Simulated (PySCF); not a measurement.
# C6H8O: a tour of settings

Which settings matter for C6H8O (`C#CC[C@@H]1CCO1`), and how do bad ones show?

The runs use PySCF 2.14.0, with density-fitted response routines of our own; the level of theory stands in each step. All values are computed, except where a source is named. Atoms are numbered from 0 throughout.

1 further run of the same task is left out (it didn't finish). Runs told in other sessions of the task aren't counted.

### 1 The molecule as given

15 atoms, charge 0, multiplicity 1; geometry from: GFN2-xTB.

Bonds of the start (Å): C0–C1 1.20, C1–C2 1.45, C2–C3 1.53, C3–C4 1.53, C4–C5 1.53, C5–O6 1.43, O6–C3 1.43, C0–H7 1.05, C2–H8 1.09, C2–H9 1.09, C3–H10 1.10, C4–H11 1.09, C4–H12 1.09, C5–H13 1.09, C5–H14 1.09.

### 2 TDDFT and polarisability: B3LYP/def2-SVPD

The job: settings as JSON, then the geometry in Å.

```
{"job": {"kind": "uv", "xc": "B3LYP", "basis": "def2-SVPD", "nstates": 12, "ntriplets": 5, "tda": false, "scf": {"aux": "def2-universal-jkfit", "conv": 1e-08}}, "charge": 0, "multiplicity": 1}
C      2.895861     0.974818     0.453837
C      2.054379     0.344897    -0.117585
C      1.012859    -0.402757    -0.789019
C     -0.348666     0.263296    -0.588121
C     -0.936434     0.185177     0.827481
C     -2.042597    -0.644584     0.171555
O     -1.430220    -0.518916    -1.113383
H      3.647250     1.518318     0.943660
H      1.227254    -0.458161    -1.859390
H      0.977345    -1.421710    -0.393496
H     -0.342173     1.268643    -1.026740
H     -1.253936     1.134520     1.249573
H     -0.318207    -0.347473     1.545660
H     -3.040738    -0.198415     0.185814
H     -2.106392    -1.689663     0.488243
```

Level: TDDFT B3LYP/def2-SVPD, vertical, gas phase, core orbitals frozen in the response.

On the command line:

```console
$ OMP_NUM_THREADS=1 python probes_run.py task.json out
```

The driver reads the jobs from task.json and runs them one after another.

Output:

```text
final grid: 121432 points
cycle   1  E = -308.2660375255  dE =  9.284e-01  |g| = 6.554e-01  |ddm| = 1.112e+01
cycle   2  E = -308.1420952586  dE =  1.239e-01  |g| = 1.044e+00  |ddm| = 3.507e+00
cycle   3  E = -308.3543541291  dE = -2.123e-01  |g| = 1.457e-01  |ddm| = 1.624e+00
cycle   4  E = -308.3586198183  dE = -4.266e-03  |g| = 4.324e-02  |ddm| = 3.300e-01
cycle   5  E = -308.3589157342  dE = -2.959e-04  |g| = 2.771e-02  |ddm| = 1.075e-01
cycle   6  E = -308.3590946476  dE = -1.789e-04  |g| = 7.143e-03  |ddm| = 4.159e-02
cycle   7  E = -308.3591073713  dE = -1.272e-05  |g| = 1.322e-03  |ddm| = 1.327e-02
cycle   8  E = -308.3591078134  dE = -4.421e-07  |g| = 1.567e-04  |ddm| = 2.613e-03
cycle   9  E = -308.3591078194  dE = -6.096e-09  |g| = 4.039e-05  |ddm| = 4.781e-04
converged SCF energy = -308.3591078194

Static polarisability (au): isotropic 71.160, principal 57.720 64.069 91.691

Singlet excitations
state   eV       nm        f      main configurations
  1   6.5480    189.3   0.00696   H->L 0.85
  2   6.6765    185.7   0.00119   H-1->L+1 0.30, H-1->L 0.21, H->L+2 0.10
  3   6.7984    182.4   0.00724   H->L+1 0.55, H-1->L+2 0.12, H-2->L+1 0.09
  4   6.8295    181.5   0.00316   H->L+2 0.40, H-1->L+1 0.19, H->L+3 0.10
  5   7.0515    175.8   0.00190   H->L+4 0.35, H->L+3 0.12, H-2->L+2 0.08
  6   7.1288    173.9   0.00024   H->L+3 0.24, H->L+4 0.20, H->L+2 0.18
  7   7.2435    171.2   0.01671   H-2->L 0.20, H->L+4 0.17, H->L+3 0.15
  8   7.3300    169.1   0.01959   H-1->L 0.46, H-1->L+2 0.28, H-1->L+3 0.10
  9   7.4032    167.5   0.00183   H->L+5 0.66, H-2->L 0.12, H-2->L+2 0.10
 10   7.4956    165.4   0.01211   H->L+3 0.24, H-2->L+1 0.14, H->L+4 0.11
 11   7.6499    162.1   0.06215   H-2->L+2 0.29, H-2->L 0.27, H->L+5 0.18
 12   7.8467    158.0   0.02080   H-1->L+3 0.60, H-1->L+1 0.25

Triplet excitations (Tamm-Dancoff, eV): 5.5300 6.0012 6.0050 6.5066 6.6567
```

Wall time 35 s (1 thread of Arm Neoverse V1, shared host); peak memory 0.76 GiB.

Frontier orbitals and where they lie:

| orbital | eV | atoms |
| --- | --- | --- |
| HOMO−3 | -8.71 | O6 51 %, C4 18 %, C3 11 % |
| HOMO−2 | -7.88 | C0 34 %, C1 34 %, O6 10 % |
| HOMO−1 | -7.69 | C0 41 %, C1 38 %, C2 8 % |
| HOMO | -7.10 | O6 49 %, C5 8 %, C3 8 % |
| LUMO | 0.38 | C0 13 %, C1 11 %, C2 11 % |
| LUMO+1 | 0.76 | C0 22 %, C1 20 %, H7 8 % |
| LUMO+2 | 0.83 | C0 25 %, C1 22 %, H7 9 % |

With each of the 12 states as a Gaussian band of 0.4 eV half-width at 1/e, the curve within the window shown has maxima at 163 nm (ε 4,400) L/(mol cm). Beyond the last state computed it falls off for lack of states. The curve at chosen wavelengths:

| nm | ε (L/mol/cm) |
| --- | --- |
| 152 | 1071 |
| 154 | 1761 |
| 156 | 2566 |
| 159 | 3696 |
| 161 | 4197 |
| 163 | 4403 |
| 165 | 4317 |
| 168 | 3783 |
| 170 | 3284 |
| 172 | 2764 |
| 174 | 2283 |
| 177 | 1701 |
| 179 | 1417 |
| 181 | 1203 |
| 183 | 1040 |
| 186 | 849 |
| 188 | 736 |
| 190 | 627 |
| 192 | 521 |
| 195 | 373 |
| 197 | 286 |
| 199 | 213 |
| 201 | 153 |
| 204 | 88 |
| 206 | 59 |
| 208 | 38 |

Ground-state properties from the same run:

| property | computed |
| --- | --- |
| dipole moment (D) | 1.52 |
| polarisability (Å³) | 10.54 |
| HOMO–LUMO gap (eV) | 7.47 |
| −ε(HOMO) (eV) | 7.10 |

### 3 Spin-spin couplings: OPBE/pcseg-1

Same as in step 2 but for these lines:

```diff
@@ -1,2 +1,2 @@
-{"job": {"kind": "uv", "xc": "B3LYP", "basis": "def2-SVPD", "nstates": 12, "ntriplets": 5, "tda": false, "scf": {"aux": "def2-universal-jkfit", "conv": 1e-08}}, "charge": 0, "multiplicity": 1}
+{"job": {"kind": "j", "xc": "OPBE", "basis": "pcseg-1", "scf": {"conv": 0.01, "max_cycle": 99}}, "charge": 0, "multiplicity": 1}
 C      2.895861     0.974818     0.453837
```

With the program's defaults for keys left out, this is: OPBE/pcseg-1 indirect spin-spin coupling, non-relativistic, gas phase.

Output:

```text
final grid: 121432 points
cycle   1  E = -308.2584007541  dE =  8.152e-01  |g| = 6.453e-01  |ddm| = 4.116e+00
cycle   2  E = -308.0915553715  dE =  1.668e-01  |g| = 1.114e+00  |ddm| = 2.511e+00
cycle   3  E = -308.3464435650  dE = -2.549e-01  |g| = 2.091e-01  |ddm| = 1.864e+00
cycle   4  E = -308.3556835191  dE = -9.240e-03  |g| = 5.078e-02  |ddm| = 2.822e-01
converged SCF energy = -308.3556835191

Indirect spin-spin couplings (Hz)
  i      j    bonds     total        FC       PSO       DSO        SD
  0 C    1 C    1    176.716   172.116     4.492     0.108         -
  0 C    2 C    2      7.233     7.587    -0.217    -0.136         -
  0 C    3 C    3      3.688     3.749    -0.026    -0.035         -
  0 C    6 O    4     -0.496    -0.492    -0.041     0.038         -
  0 C    7 H    1    223.176   223.957    -1.299     0.518         -
  0 C    8 H    3      5.046     4.957     0.530    -0.442         -
  0 C    9 H    3      5.077     4.993     0.509    -0.424         -
  0 C   10 H    4     -0.340    -0.270     0.038    -0.109         -
  1 C    2 C    1     69.835    71.373    -1.782     0.244         -
  1 C    3 C    2     -2.158    -2.204    -0.030     0.076         -
  1 C    4 C    3      1.156     1.135    -0.017     0.037         -
  1 C    5 C    4     -0.194    -0.199     0.054    -0.049         -
  1 C    6 O    3     -3.300    -3.395     0.065     0.030         -
  1 C    7 H    2     35.062    31.805     4.465    -1.208         -
  1 C    8 H    2    -10.905   -10.780    -0.046    -0.079         -
  1 C    9 H    2    -10.335   -10.218    -0.064    -0.053         -
  1 C   10 H    3      0.684     0.563    -0.027     0.148         -
  1 C   11 H    4     -0.237    -0.248     0.048    -0.037         -
  1 C   12 H    4     -0.151    -0.299    -0.117     0.265         -
  2 C    3 C    1     42.187    42.691    -0.785     0.282         -
  2 C    4 C    2     -0.650    -0.560    -0.110     0.021         -
  2 C    5 C    3      0.608     0.632     0.025    -0.049         -
  2 C    6 O    2     -5.472    -5.530     0.072    -0.013         -
  2 C    7 H    3      2.962     3.097     0.343    -0.478         -
  2 C    8 H    1    141.531   140.070     0.524     0.937         -
  2 C    9 H    1    142.352   140.893     0.477     0.982         -
  2 C   10 H    2      2.536     2.571    -0.001    -0.034         -
  2 C   11 H    3      3.750     3.865     0.200    -0.315         -
  2 C   12 H    3      4.385     4.289    -0.092     0.189         -
  2 C   13 H    4      1.218     1.347     0.288    -0.417         -
  2 C   14 H    4     -0.460    -0.426     0.083    -0.116         -
  3 C    4 C    1     34.536    33.553     0.713     0.270         -
  3 C    5 C    2     -7.542    -7.166    -0.423     0.047         -
  3 C    6 O    1     15.500    17.781    -2.135    -0.146         -
  3 C    7 H    4     -2.305    -2.204     0.103    -0.204         -
  3 C    8 H    2     -5.173    -5.196    -0.032     0.055         -
  3 C    9 H    2     -5.354    -5.342    -0.071     0.059         -
  3 C   10 H    1    149.589   148.938    -0.582     1.233         -
  3 C   11 H    2     -3.009    -3.162     0.226    -0.073         -
  3 C   12 H    2     -3.772    -3.985     0.261    -0.048         -
  3 C   13 H    3      2.189     2.454     0.134    -0.400         -
  3 C   14 H    3      1.360     1.649     0.110    -0.399         -
  4 C    5 C    1     33.322    32.286     0.802     0.234         -
  4 C    6 O    2     -5.658    -5.595    -0.059    -0.004         -
  4 C    8 H    3      7.313     7.453     0.280    -0.421         -
  4 C    9 H    3      1.924     1.855    -0.030     0.100         -
  4 C   10 H    2     -1.658    -1.814     0.275    -0.119         -
  4 C   11 H    1    137.114   135.827     0.377     0.910         -
  4 C   12 H    1    135.932   134.634     0.344     0.954         -
  4 C   13 H    2     -1.895    -2.033     0.337    -0.199         -
  4 C   14 H    2     -2.098    -2.229     0.325    -0.194         -
  5 C    6 O    1     12.904    15.854    -2.825    -0.126         -
  5 C    8 H    4     -0.569    -0.458     0.262    -0.373         -
  5 C    9 H    4     -0.242    -0.229    -0.023     0.010         -
  5 C   10 H    3      1.668     1.916     0.168    -0.416         -
  5 C   11 H    2     -3.226    -3.347     0.294    -0.173         -
  5 C   12 H    2     -3.510    -3.643     0.284    -0.150         -
  5 C   13 H    1    146.467   145.890    -0.375     0.953         -
  5 C   14 H    1    144.907   144.316    -0.371     0.962         -
  6 O    8 H    3     -0.451    -0.295    -0.124    -0.032         -
  6 O    9 H    3     -0.566    -0.497    -0.022    -0.048         -
  6 O   10 H    2     -6.219    -5.539    -0.756     0.075         -
  6 O   11 H    3     -0.139    -0.145    -0.238     0.243         -
  6 O   12 H    3     -0.073    -0.083    -0.228     0.238         -
  6 O   13 H    2     -6.450    -5.613    -0.953     0.116         -
  6 O   14 H    2     -6.203    -5.396    -0.920     0.113         -
  7 H    8 H    4     -3.731    -3.148     0.983    -1.565         -
  7 H    9 H    4     -3.744    -3.168     0.955    -1.531         -
  7 H   10 H    5     -0.183     0.144     0.377    -0.705         -
  7 H   11 H    6     -0.257    -0.061     0.233    -0.428         -
  7 H   12 H    6     -0.218    -0.006     0.139    -0.350         -
  7 H   13 H    7     -0.303    -0.017     0.519    -0.805         -
  7 H   14 H    7     -0.264     0.006     0.473    -0.743         -
  8 H    9 H    2    -15.501   -15.228     1.729    -2.001         -
  8 H   10 H    3      2.539     2.440     0.171    -0.072         -
  8 H   11 H    4     -0.510     0.046     1.188    -1.744         -
  8 H   12 H    4     -0.863    -0.383     1.098    -1.577         -
  8 H   13 H    5     -0.614    -0.119     1.059    -1.555         -
  8 H   14 H    5     -0.253     0.086     0.732    -1.071         -
  9 H   10 H    3      7.094     7.991     1.778    -2.675         -
  9 H   11 H    4     -0.909    -0.409     1.055    -1.555         -
  9 H   13 H    5     -0.380     0.120     0.974    -1.475         -
  9 H   14 H    5      0.326     0.104    -0.504     0.726         -
 10 H   11 H    3      5.194     4.990    -0.106     0.310         -
 10 H   12 H    3      3.355     4.095     1.454    -2.194         -
 10 H   13 H    4     -1.033    -0.649     0.678    -1.062         -
 11 H   12 H    2    -12.743   -12.296     1.848    -2.295         -
 11 H   13 H    3      5.696     5.595     0.063     0.037         -
 11 H   14 H    3      4.058     4.858     1.523    -2.323         -
 12 H   13 H    3      3.938     4.724     1.503    -2.289         -
 12 H   14 H    3      5.951     5.816     0.005     0.130         -
 13 H   14 H    2     -5.957    -5.413     1.764    -2.308         -
```

Run time: 11 s. Hardware: 1 thread of Arm Neoverse V1, shared host; peak memory 0.6 GiB.

A normal end doesn't make this result sound: the SCF threshold of 0.01 Eh is far too loose.

### 4 Indirect couplings: OLYP/ANO-RCC-VDZP

Same as in step 3 but for these lines:

```diff
@@ -1,2 +1,2 @@
-{"job": {"kind": "j", "xc": "OPBE", "basis": "pcseg-1", "scf": {"conv": 0.01, "max_cycle": 99}}, "charge": 0, "multiplicity": 1}
+{"job": {"kind": "j", "xc": "OLYP", "basis": "ANO-RCC-VDZP", "scf": {"diis": false, "max_cycle": 57}}, "charge": 0, "multiplicity": 1}
 C      2.895861     0.974818     0.453837
```

With the program's defaults for keys left out, this is: OLYP/ANO-RCC-VDZP indirect spin-spin coupling, non-relativistic, gas phase.

Output:

```text
final grid: 121432 points
cycle   1  E = -308.4081330549  dE =  8.366e-01  |g| = 7.334e-01  |ddm| = 5.437e+00
cycle   2  E = -308.0965591102  dE =  3.116e-01  |g| = 1.419e+00  |ddm| = 2.826e+00
cycle   3  E = -307.3064993293  dE =  7.901e-01  |g| = 2.358e+00  |ddm| = 3.913e+00
cycle   4  E = -299.3664235976  dE =  7.940e+00  |g| = 4.184e+00  |ddm| = 1.462e+01
cycle   5  E = -243.6533888519  dE =  5.571e+01  |g| = 1.556e+01  |ddm| = 2.111e+01
cycle   6  E = -174.0816510814  dE =  6.957e+01  |g| = 1.398e+01  |ddm| = 1.994e+01
cycle   7  E = -81.2638585931  dE =  9.282e+01  |g| = 1.666e+01  |ddm| = 2.150e+01
cycle   8  E = -41.0326949579  dE =  4.023e+01  |g| = 1.641e+01  |ddm| = 1.160e+02
cycle   9  E = -82.7009329852  dE = -4.167e+01  |g| = 1.563e+01  |ddm| = 1.201e+02
cycle  10  E = 12.3892571097  dE =  9.509e+01  |g| = 1.677e+01  |ddm| = 1.211e+02
[... 37 cycles left out ...]
cycle  48  E = 11.5739664569  dE =  9.376e+01  |g| = 1.686e+01  |ddm| = 1.219e+02
cycle  49  E = -82.1871601779  dE = -9.376e+01  |g| = 1.511e+01  |ddm| = 1.219e+02
cycle  50  E = 11.5739664569  dE =  9.376e+01  |g| = 1.686e+01  |ddm| = 1.219e+02
cycle  51  E = -82.1871601779  dE = -9.376e+01  |g| = 1.511e+01  |ddm| = 1.219e+02
cycle  52  E = 11.5739664569  dE =  9.376e+01  |g| = 1.686e+01  |ddm| = 1.219e+02
cycle  53  E = -82.1871601779  dE = -9.376e+01  |g| = 1.511e+01  |ddm| = 1.219e+02
cycle  54  E = 11.5739664569  dE =  9.376e+01  |g| = 1.686e+01  |ddm| = 1.219e+02
cycle  55  E = -82.1871601779  dE = -9.376e+01  |g| = 1.511e+01  |ddm| = 1.219e+02
cycle  56  E = 11.5739664569  dE =  9.376e+01  |g| = 1.686e+01  |ddm| = 1.219e+02
cycle  57  E = -82.1871601779  dE = -9.376e+01  |g| = 1.511e+01  |ddm| = 1.219e+02
SCF not converged, last energy = -82.1871601779
```

It took 3.7 min on 1 thread of Arm Neoverse V1, shared host; peak memory 0.56 GiB.

Why it failed: The SCF swings between two densities 93.76 Eh apart: plain iteration without DIIS overshoots. Cure: turn DIIS on. Numbers printed on the way are no properties of the molecule.

### 5 Nuclear shieldings: B3LYP/pcSseg-1

Same as in step 4 but for these lines:

```diff
@@ -1,2 +1,2 @@
-{"job": {"kind": "j", "xc": "OLYP", "basis": "ANO-RCC-VDZP", "scf": {"diis": false, "max_cycle": 57}}, "charge": 0, "multiplicity": 1}
+{"job": {"kind": "nmr", "xc": "B3LYP", "basis": "pcSseg-1", "pop": true}, "charge": 0, "multiplicity": 1}
 C      2.895861     0.974818     0.453837
```

Level: GIAO B3LYP/pcSseg-1 NMR shielding, non-relativistic, gas phase.

Output:

```text
coarse grid: 12568 points
cycle   1  E = -308.3687575141  dE =  9.824e-01  |g| = 6.991e-01  |ddm| = 3.628e+00
cycle   2  E = -308.2611599444  dE =  1.076e-01  |g| = 1.046e+00  |ddm| = 2.188e+00
cycle   3  E = -308.4626260153  dE = -2.015e-01  |g| = 1.526e-01  |ddm| = 1.548e+00
cycle   4  E = -308.4670283253  dE = -4.402e-03  |g| = 4.638e-02  |ddm| = 1.743e-01
cycle   5  E = -308.4673183942  dE = -2.901e-04  |g| = 3.174e-02  |ddm| = 5.239e-02
cycle   6  E = -308.4675543677  dE = -2.360e-04  |g| = 6.639e-03  |ddm| = 2.445e-02
cycle   7  E = -308.4675646510  dE = -1.028e-05  |g| = 1.356e-03  |ddm| = 5.567e-03
cycle   8  E = -308.4675650908  dE = -4.399e-07  |g| = 1.690e-04  |ddm| = 1.245e-03
final grid: 121432 points
cycle   9  E = -308.5388620245  dE = -3.665e-05  |g| = 7.607e-03  |ddm| = 3.095e-02
cycle  10  E = -308.5388483499  dE =  1.367e-05  |g| = 1.137e-02  |ddm| = 1.464e-02
cycle  11  E = -308.5388742210  dE = -2.587e-05  |g| = 1.775e-03  |ddm| = 9.947e-03
cycle  12  E = -308.5388748606  dE = -6.395e-07  |g| = 4.064e-04  |ddm| = 1.764e-03
cycle  13  E = -308.5388748904  dE = -2.979e-08  |g| = 2.159e-04  |ddm| = 4.214e-04
cycle  14  E = -308.5388749011  dE = -1.071e-08  |g| = 3.622e-05  |ddm| = 1.774e-04
cycle  15  E = -308.5388749013  dE = -2.776e-10  |g| = 1.010e-05  |ddm| = 4.781e-05
converged SCF energy = -308.5388749013

GIAO shielding tensors (ppm)
atom      isotropic    diamagn.    paramagn.     s11        s22        s33       span
  0 C      108.250     256.894    -148.643     31.865     35.096    257.790    225.924
  1 C       98.673     263.893    -165.220      1.052      1.654    293.314    292.263
  2 C      150.910     247.896     -96.986    134.519    149.990    168.221     33.701
  3 C       96.204     245.603    -149.399     67.950     77.097    143.565     75.615
  4 C      151.850     248.156     -96.306    135.534    142.260    177.756     42.221
  5 C      110.591     246.857    -136.266     82.071     86.152    163.549     81.478
  6 O      281.262     399.616    -118.354    223.702    269.651    350.433    126.731
  7 H       30.639      34.286      -3.648     25.362     25.559     40.995     15.633
  8 H       29.036      27.079       1.957     24.698     28.325     34.085      9.386
  9 H       29.199      29.474      -0.275     25.761     28.455     33.380      7.619
 10 H       26.885      31.132      -4.247     23.950     27.605     29.101      5.151
 11 H       28.936      30.537      -1.601     26.048     27.674     33.084      7.036
 12 H       29.417      31.323      -1.905     27.253     28.545     32.454      5.202
 13 H       27.006      28.542      -1.535     24.279     25.244     31.496      7.217
 14 H       27.081      29.292      -2.211     24.359     24.887     31.997      7.639
```

It took 17 s on 1 thread of Arm Neoverse V1, shared host; peak memory 0.84 GiB.

Shifts follow as δ = σ(reference) − σ, with reference shieldings (ppm) from runs at the same level and on the same kind of geometry: 1H TMS 31.83, 13C TMS 181.9, 17O H2O 335.7. The references are single molecules in the gas phase, so shifts against H2O, NH3, PH3, H3PO4 or CFCl3 are not on the usual liquid scales and can be off by tens of ppm.

| atoms | environment | σ (ppm) | δ (ppm) |
| --- | --- | --- | --- |
| C3 | sp3 CH bonded to O | 96.2 | 85.7 |
| C1 | alkyne carbon | 98.7 | 83.2 |
| C0 | terminal alkyne carbon | 108.3 | 73.7 |
| C5 | sp3 CH2 bonded to O | 110.6 | 71.3 |
| C2 | propargylic sp3 CH2 | 150.9 | 31.0 |
| C4 | sp3 CH2 in a ring | 151.8 | 30.1 |
| H10 | hydrogen on an sp3 CH bonded to O | 26.88 | 4.94 |
| H13 | hydrogen on an sp3 CH2 bonded to O | 27.01 | 4.82 |
| H14 | hydrogen on an sp3 CH2 bonded to O | 27.08 | 4.75 |
| H11 | hydrogen on an sp3 CH2 in a ring | 28.94 | 2.89 |
| H8 | hydrogen on a propargylic sp3 CH2 | 29.04 | 2.79 |
| H9 | hydrogen on a propargylic sp3 CH2 | 29.20 | 2.63 |
| H12 | hydrogen on an sp3 CH2 in a ring | 29.42 | 2.41 |
| H7 | hydrogen on a terminal alkyne carbon | 30.64 | 1.19 |
| O6 | ether oxygen | 281.3 | 54.5 |

The run also stored atomic charges by several schemes (e):

| atoms | Mulliken | IAO | Hirshfeld | ESP fit |
| --- | --- | --- | --- | --- |
| C0 | -0.35 | -0.25 | -0.12 | -0.55 |
| C1 | 0.11 | -0.03 | -0.03 | 0.18 |
| C2 | 0.01 | -0.27 | -0.05 | -0.54 |
| C3 | 0.07 | 0.12 | 0.06 | 0.64 |
| C4 | -0.20 | -0.29 | -0.07 | -0.52 |
| C5 | 0.14 | -0.03 | 0.02 | 0.39 |
| O6 | -0.51 | -0.44 | -0.18 | -0.57 |

Mayer bond orders: C0–C1 2.58, C1–C2 1.08, C2–C3 1.01, C3–C4 1.03, C4–C5 1.06, C5–O6 0.94, O6–C3 0.93.

Ring of atoms C3, C4, C5, O6: NICS(0) 0.9, NICS(1) 1.7, NICS(1)zz 4.5 ppm (means of both faces). The ring holds saturated atoms, so no π current runs round it: these values come from its σ bonds, any local π bonds and neighbouring rings, and say nothing of aromaticity.

(Continued in part 2 of 2.)
